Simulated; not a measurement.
# AlN (rocksalt type): how the settings move a single-point run

How sensitive is a single-point run of AlN (rocksalt type) to its settings? A reference run comes first, then one run with altered input.

Program: an electronic-structure code. Level of theory: reference: DFT, r2SCAN, all-electron LAPW, scalar-relativistic. These are calculated values, not measurements.

## Step 1: Starting point

It takes space group Fm-3m (No. 225, cubic). Conventional cell: a = 3.480 Å, b = 3.480 Å, c = 3.480 Å, α = 90.00°, β = 90.00°, γ = 90.00°. Al (site symmetry m-3m) has 6 N at 1.74 Å as nearest neighbours. N (site symmetry m-3m) is surrounded by 6 Al at 1.74 Å.

Structure file:

```xyz
2
Lattice="0.0000 1.7398 1.7398 1.7398 0.0000 1.7398 1.7398 1.7398 0.0000" Properties=species:S:1:pos:R:3 pbc="T T T"
Al    0.0000    0.0000    0.0000
N     1.7398    1.7398    1.7398
```

## Step 2: Reference

input.yaml reads:

```yaml
crystal:
  lattice:
    - [0.0, 1.7397767314, 1.7397767314]
    - [1.7397767314, 0.0, 1.7397767314]
    - [1.7397767314, 1.7397767314, 0.0]
  atoms:
    - { symbol: Al, position: [0.0, 0.0, 0.0] }
    - { symbol: "N", position: [0.5, 0.5, 0.5] }
kpoints:
  mp_grid: { grid: [15, 15, 15] }
scf:
  occupations: { method: fermi_dirac, width: 0.05 }
hamiltonian:
  xc: r2scan
  pseudopotentials: { kind: all_electron, lapw: { basis_error: 0.001 } }
output:
  forces: true
  stress: true
  eigenvalues: true
  populations: true
```

Run with:

```sh
> dft run input.yaml --threads 1 --pin off --max-ram 2048MiB --backend cpu --events-out ev --progress --plain --runs-dir out
```

The main lines of its log:

```text
[...]
Basis set: ecut = 452.7544153971583 eV, 259 PW (Γ), exchange–correlation at level 3
[...]
k-points: 120 of 3375
[...]
SCF iter   1: F=—  HF=-8102.562510 eV  |F-HF|=—  |Δ(HF+E_count)|=         —  Δρ=2.27e-1  dr2=4.14e0  dr2_τ=1.92e0  ethr=2.30e-2  ⟨swp⟩=2.0  Hψ=11245  notcnv=0
preconditioner: auto → none  [insulator: Δε(μ)=7.457 eV  Ē_g=25.785 eV  σ=0.050 eV  W_gap=1.00  n_scr=0 (ndim 8)  ℏωp=32.4 eV  f_vac=0.000  D(μ)=0.00/eV (n_scr^D=0)  ε∞_Penn≈2.6]
[...]
SCF iter   2: F=—  HF=-8100.513370 eV  |F-HF|=—  |Δ(HF+E_count)|=    2.05e0  Δρ=3.45e-2  dr2=7.28e-2  dr2_τ=2.43e-1  ethr=4.07e-4  ⟨swp⟩=2.5  Hψ=8279  notcnv=0
[...]
SCF iter   6: F=—  HF=-8100.698811 eV  |F-HF|=—  |Δ(HF+E_count)|=   6.65e-6  Δρ=1.86e-5  dr2=1.28e-8  dr2_τ=1.29e-7  ethr=2.42e-8  ⟨swp⟩=3.0  Hψ=4680  notcnv=0
SCF iter   7: F=-8100.698811 eV  HF=-8100.698811 eV  |F-HF|=9.51e-10  |Δ(HF+E_count)|=   1.31e-8  Δρ=2.18e-6  dr2=2.00e-10  dr2_τ=2.14e-10  ethr=7.10e-11  ⟨swp⟩=3.0  Hψ=4687  notcnv=0
[...]
SCF converged after 7 iterations
Free energy (F): -8100.698811 eV
[...]
E sigma→0 (E₀):  -8100.698811 eV
Fermi energy:    24.223756 eV
[...]
  P = ⅓ Tr σ = 289.4611 GPa (2894.611 kbar)
[...]
```

It took 9.4 s on 1 thread of Intel Xeon Platinum 8488C (Sapphire Rapids), shared host; peak memory 0.41 GiB.

## Step 3: Changed: occupations.method tetrahedron, accuracy high, width left out

Changes to input.yaml since step 2:

```diff
@@ -11,3 +11,3 @@
 scf:
-  occupations: { method: fermi_dirac, width: 0.05 }
+  occupations: { method: tetrahedron }
 hamiltonian:
@@ -20 +20,2 @@
   populations: true
+accuracy: high
```

Run with:

```sh
> dft run input.yaml --threads 1 --pin off --max-ram 2048MiB --backend cpu --events-out ev --progress --plain --runs-dir out
```

Output (excerpt; [...] marks lines left out):

```text
Warning: output.forces, output.stress, relax.cell or npt_langevin: where a Kohn–Sham band that disperses or a degenerate level is filled in part under the method tetrahedron, the forces or the stress that this run publishes need not agree with its energy (scf.occupations.method in the [...]
Al: projections on atomic orbitals take those of the free atom 1s2 2s2 2p6 3s2 3p1, of charge +0.00 (hamiltonian.pseudopotentials.projection_atoms)
N: projections on atomic orbitals take those of the free atom 1s2 2s2 2p3, of charge +0.00 (hamiltonian.pseudopotentials.projection_atoms)
LAPW: plane waves up to 10.901 Å⁻¹, error target 1.0e-3 eV per atom; small_component_spin mean_spin; N in spheres of 0.825 Å, 7 of its electrons in bands, Dirac shells []; Al in spheres of 0.915 Å, 11 of its electrons in bands, Dirac shells []
[...]
Pseudopotentials: kind: all_electron
Pseudopotential: Al, LAPW, valence charge 11, Koelling and Harmon's equation, gaussian nucleus
Pseudopotential: N, LAPW, valence charge 7, Koelling and Harmon's equation, gaussian nucleus
Functional definition: r2SCAN
[...]
davidson cushion auto → on  (no smearing: the cushion is to keep the highest requested band from converging to the state above it; pin scf.eigensolver.cushion to override)
Crystal: 2 atoms, lattice volume = 10.532 Å³
Basis set: ecut = 452.7544153971583 eV, 259 PW (Γ), exchange–correlation at level 3
Bands: 13, of which v1, the nominal top of the filled ones, is band 9 counted from 1 (8 counted from 0)
Symmetry: 48 space group operations
Space group: Fm-3m (ITA 225), of the structure as read, at distance tolerance 2.2e-5 Å
k-points: 120 of 3375
[...]
SCF iter   1: F=—  HF=-8102.562510 eV  |F-HF|=—  |Δ(HF+E_count)|=         —  Δρ=2.27e-1  dr2=4.14e0  dr2_τ=1.92e0  ethr=2.30e-2  ⟨swp⟩=2.0  Hψ=11245  notcnv=0
[...]
the basis was enlarged: its passes take 1.1 MiB over the memory plan, 1 of 1 planned eigensolver slots
[...]
SCF iter   7: F=-8100.698811 eV  HF=-8100.698811 eV  |F-HF|=9.20e-10  |Δ(HF+E_count)|=   1.36e-8  Δρ=2.14e-6  dr2=1.94e-10  dr2_τ=2.01e-10  ethr=7.00e-11  ⟨swp⟩=3.1  Hψ=5656  notcnv=0
[...]
SCF converged after 7 iterations
Stability not checked: this state was not tested for a lower state beside it, because cold or Methfessel-Paxton smearing, or corrected tetrahedra, fill the levels in a way that the test cannot read (fill_not_monotonic; see scf.lower_state_search)
Free energy (F): -8100.698811 eV
[...]
E sigma→0 (E₀):  -8100.698811 eV
Fermi energy:    21.813188 eV
[...]
--- Forces (eV/Å), atoms counted from 1 ---
  atom   1  Al    -0.00000000    -0.00000000    -0.00000000
  atom   2  N      0.00000000    -0.00000000     0.00000000
[...]
--- Stress (GPa, compression-positive) ---
      289.461078      -0.000000       0.000000
       -0.000000     289.461078      -0.000000
        0.000000      -0.000000     289.461078
  P = ⅓ Tr σ = 289.4611 GPa (2894.611 kbar)
--- Band table (eV; the first three rows and the last of 120) ---
  k-point 0: bands = ["-355.7700", "-82.5337", "-42.1559", "-42.1559", "-42.1559", "-1.4955", "21.8132", "21.8132", "21.8132", "36.1872", "36.1872", "36.1872", "36.7204"]
[...]
--- Löwdin populations: 2 sites ---
  site symbol       q [e]
     0     Al     11.7351
     1      N      8.1754
  spilling = 0.004478 (of n_electrons = 20.000000)
```

Run time: 8.4 s. Hardware: 1 thread of Intel Xeon Platinum 8488C (Sapphire Rapids), shared host; peak memory 0.4 GiB.

The changed input (smearing) leaves the energy the same to the digits printed.

## Step 4: All runs together

```
                                                             run     ending       energy change  pressure (GPa)  gap (eV)  force (eV/Å)  cycles   time
                                                       reference  converged                   0           289.5      4.84          0.00       7  9.4 s
1: occupations.method tetrahedron, accuracy high, width left out  converged  0.0 meV/atom (σ→0)           289.5      4.84          0.00       7  8.4 s
```

Residual by cycle in the longest SCF loop of each run; runs are numbered as in the table. The quantity is the density residual dr2, in eV.

```
cycle  reference    run 1
    1       4.14     4.14
    2     0.0728   0.0728
    3     0.0208   0.0208
    4     1.1e-4   1.0e-4
    5     4.3e-6   4.3e-6
    6     1.3e-8   1.3e-8
    7    2.0e-10  1.9e-10
```

What this shows: The changed input (smearing) leaves the energy the same to the digits printed. The structure is not at rest: the sound run finds 289 GPa, so these are no properties of the relaxed crystal. 

These are semilocal Kohn-Sham gaps, which aren't the measured quantity. Such gaps usually fall short of the measured ones.
